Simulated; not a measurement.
**Alloy of GaN and ScN (6 of 48 Ga sites exchanged), 96 atoms**

How does this alloy cell relax, and what gap do PBEsol and r²SCAN give?

Method: density functional theory, PAW datasets, plane waves.

## (1) The starting cell

96 atoms (6 Sc, 42 Ga, 48 N); a = 9.731 Å, b = 11.237 Å, c = 10.195 Å, α = 90.00°, β = 90.00°, γ = 90.00°. All atoms were shaken off their sites by about 0.02 Å along each axis.

The runs, in order: (2) PBEsol cell relaxation at the single k point (¼, ¼, ¼), on 1 × NVIDIA H100 80GB HBM3 with 4 threads of AMD EPYC 7R13; (3) r²SCAN single point at the single k point (¼, ¼, ¼), on 1 × NVIDIA H100 80GB HBM3 with 4 threads of AMD EPYC 7R13.

## (2) PBEsol relaxation of the cell and the positions

in.yaml

```yaml
crystal:
  lattice:
    - [9.731421, 0.000000, 0.000000]
    - [0.000000, 11.236877, 0.000000]
    - [0.000000, 0.000000, 10.195462]
  atoms:
    - { symbol: Sc, position: [0.165761, 0.083091, 0.247020] }
    - { symbol: Sc, position: [0.332771, 0.332446, 0.248736] }
    - { symbol: Sc, position: [0.999956, 0.837065, 0.244437] }
    - { symbol: Sc, position: [0.836085, 0.581983, 0.246802] }
    - { symbol: Sc, position: [0.496709, 0.415036, 0.999046] }
    - { symbol: Sc, position: [0.832636, 0.416440, 0.995552] }
    - { symbol: Ga, position: [0.168224, 0.082131, 0.743676] }
    - { symbol: Ga, position: [0.997853, 0.333682, 0.249004] }
    - { symbol: Ga, position: [0.999397, 0.333344, 0.749666] }
    - { symbol: Ga, position: [0.500798, 0.084782, 0.247359] }
    - { symbol: Ga, position: [0.498081, 0.083031, 0.745236] }
    - { symbol: Ga, position: [0.330561, 0.331664, 0.748784] }
    - { symbol: Ga, position: [0.167919, 0.582047, 0.249348] }
    - { symbol: Ga, position: [0.165842, 0.581039, 0.743474] }
    - { symbol: Ga, position: [0.997898, 0.830944, 0.750241] }
    - { symbol: Ga, position: [0.834579, 0.084126, 0.247890] }
    - { symbol: Ga, position: [0.829853, 0.085117, 0.747950] }
    - { symbol: Ga, position: [0.666053, 0.332300, 0.245072] }
    - { symbol: Ga, position: [0.667264, 0.335051, 0.743052] }
    - { symbol: Ga, position: [0.502767, 0.582723, 0.246287] }
    - { symbol: Ga, position: [0.498161, 0.584264, 0.745452] }
    - { symbol: Ga, position: [0.332401, 0.831720, 0.244316] }
    - { symbol: Ga, position: [0.330324, 0.831639, 0.746270] }
    - { symbol: Ga, position: [0.833498, 0.584961, 0.744504] }
    - { symbol: Ga, position: [0.670675, 0.833253, 0.246018] }
    - { symbol: Ga, position: [0.668737, 0.833859, 0.745622] }
    - { symbol: Ga, position: [0.996413, 0.166549, 0.494838] }
    - { symbol: Ga, position: [0.004558, 0.165301, 0.995144] }
    - { symbol: Ga, position: [0.331445, 0.168573, 0.497438] }
    - { symbol: Ga, position: [0.335502, 0.165497, 0.994950] }
    - { symbol: Ga, position: [0.167306, 0.418798, 0.495391] }
    - { symbol: Ga, position: [0.171099, 0.419355, 0.999917] }
    - { symbol: Ga, position: [0.003640, 0.666678, 0.495079] }
    - { symbol: Ga, position: [0.001310, 0.669662, 0.994226] }
    - { symbol: Ga, position: [0.667330, 0.165326, 0.497469] }
    - { symbol: Ga, position: [0.666991, 0.167488, 0.995542] }
    - { symbol: Ga, position: [0.500512, 0.416964, 0.494734] }
    - { symbol: Ga, position: [0.334147, 0.663318, 0.495958] }
    - { symbol: Ga, position: [0.335838, 0.668589, 0.000072] }
    - { symbol: Ga, position: [0.165156, 0.915156, 0.496990] }
    - { symbol: Ga, position: [0.169187, 0.916330, 0.996463] }
    - { symbol: Ga, position: [0.834470, 0.416865, 0.497049] }
    - { symbol: Ga, position: [0.663586, 0.667249, 0.492015] }
    - { symbol: Ga, position: [0.666754, 0.667275, 0.991861] }
    - { symbol: Ga, position: [0.499316, 0.917662, 0.496325] }
    - { symbol: Ga, position: [0.501134, 0.919872, 0.993753] }
    - { symbol: Ga, position: [0.829336, 0.919837, 0.496558] }
    - { symbol: Ga, position: [0.833060, 0.916383, 0.995185] }
    - { symbol: N, position: [0.999924, 0.165562, 0.189762] }
    - { symbol: N, position: [0.002516, 0.167996, 0.688521] }
    - { symbol: N, position: [0.331812, 0.167501, 0.192117] }
    - { symbol: N, position: [0.331169, 0.164873, 0.694524] }
    - { symbol: N, position: [0.169224, 0.413645, 0.192282] }
    - { symbol: N, position: [0.167301, 0.415994, 0.692362] }
    - { symbol: N, position: [0.997970, 0.663002, 0.192428] }
    - { symbol: N, position: [0.995686, 0.665711, 0.693083] }
    - { symbol: N, position: [0.668342, 0.164668, 0.188268] }
    - { symbol: N, position: [0.668156, 0.165033, 0.689227] }
    - { symbol: N, position: [0.500039, 0.419229, 0.191891] }
    - { symbol: N, position: [0.500131, 0.414649, 0.697670] }
    - { symbol: N, position: [0.331751, 0.667761, 0.190688] }
    - { symbol: N, position: [0.334360, 0.664265, 0.690118] }
    - { symbol: N, position: [0.163283, 0.914263, 0.190630] }
    - { symbol: N, position: [0.167031, 0.918463, 0.692894] }
    - { symbol: N, position: [0.831486, 0.415003, 0.192697] }
    - { symbol: N, position: [0.834284, 0.415443, 0.689829] }
    - { symbol: N, position: [0.665671, 0.664076, 0.189923] }
    - { symbol: N, position: [0.669335, 0.668707, 0.690183] }
    - { symbol: N, position: [0.502338, 0.915900, 0.191270] }
    - { symbol: N, position: [0.499683, 0.914597, 0.690888] }
    - { symbol: N, position: [0.837083, 0.915909, 0.196756] }
    - { symbol: N, position: [0.831750, 0.914552, 0.689959] }
    - { symbol: N, position: [0.167227, 0.083822, 0.443276] }
    - { symbol: N, position: [0.166242, 0.081557, 0.941633] }
    - { symbol: N, position: [0.996846, 0.332491, 0.441122] }
    - { symbol: N, position: [0.998319, 0.335603, 0.942661] }
    - { symbol: N, position: [0.499853, 0.082786, 0.443313] }
    - { symbol: N, position: [0.495419, 0.085213, 0.939282] }
    - { symbol: N, position: [0.331651, 0.331953, 0.445403] }
    - { symbol: N, position: [0.331366, 0.334413, 0.945263] }
    - { symbol: N, position: [0.170053, 0.583818, 0.445214] }
    - { symbol: N, position: [0.163306, 0.583097, 0.940585] }
    - { symbol: N, position: [0.003163, 0.832933, 0.443564] }
    - { symbol: N, position: [0.001951, 0.835165, 0.941280] }
    - { symbol: N, position: [0.836061, 0.081010, 0.441125] }
    - { symbol: N, position: [0.829072, 0.087015, 0.939727] }
    - { symbol: N, position: [0.666041, 0.334283, 0.446149] }
    - { symbol: N, position: [0.667429, 0.332849, 0.942884] }
    - { symbol: N, position: [0.497301, 0.582841, 0.446698] }
    - { symbol: N, position: [0.499915, 0.585388, 0.939871] }
    - { symbol: N, position: [0.332621, 0.830742, 0.440605] }
    - { symbol: N, position: [0.334905, 0.833118, 0.942458] }
    - { symbol: N, position: [0.833018, 0.585828, 0.442088] }
    - { symbol: N, position: [0.834508, 0.584740, 0.942051] }
    - { symbol: N, position: [0.667636, 0.831565, 0.442268] }
    - { symbol: N, position: [0.666000, 0.834871, 0.940647] }
  symmetry: { detect: false }
kpoints:
  mp_grid: { grid: [1, 1, 1], shift: [0.25, 0.25, 0.25] }
hamiltonian:
  xc: pbesol
scf:
  occupations: { method: fermi_dirac, width: 0.01 }
relax:
  f_tol: 0.03
  max_steps: 80
  escape_saddle: false
  adjacent_minimum: "off"
  cell: { fix: [alpha, beta, gamma] }
output:
  forces: true
  eigenvalues: true
  populations: true
```

Started as:

```sh
$ dft run in.yaml --threads 4 --pin off --max-ram 42750MiB --runs-dir r --events-out ev --progress --plain --backend cuda --devices 0, --max-vram 37GiB
```

The runs that follow: r²SCAN on the final geometry.

Q: Predict the outcome of this session. Wanted: for each run, top filled to lowest empty.

The runs gave:

```
             level        time  top filled to lowest empty (eV)
PBEsol, relaxation  17 s (GPU)                             3.12
            r²SCAN  10 s (GPU)                             3.60
```

| quantity | value |
| --- | --- |
| relaxation | 7 recorded steps, 4.34 eV gained |
| largest shift | 0.19 Å (N71) |
| relaxed cell | a = 9.659 Å, b = 11.162 Å, c = 10.425 Å, α = 90.00°, β = 90.00°, γ = 90.00° |
| mean bonds | Ga–N 1.955, N–Sc 2.054 Å |

**What this shows.** Relaxation gains 4.34 eV, with shifts up to 0.19 Å (N71), while the volume changes by +0.8 %. The mean lengths of the listed bonds run from Ga–N 1.95 Å to N–Sc 2.05 Å. With one k point the spacing samples only the states that fold onto it, so it can exceed the gap over the zone.
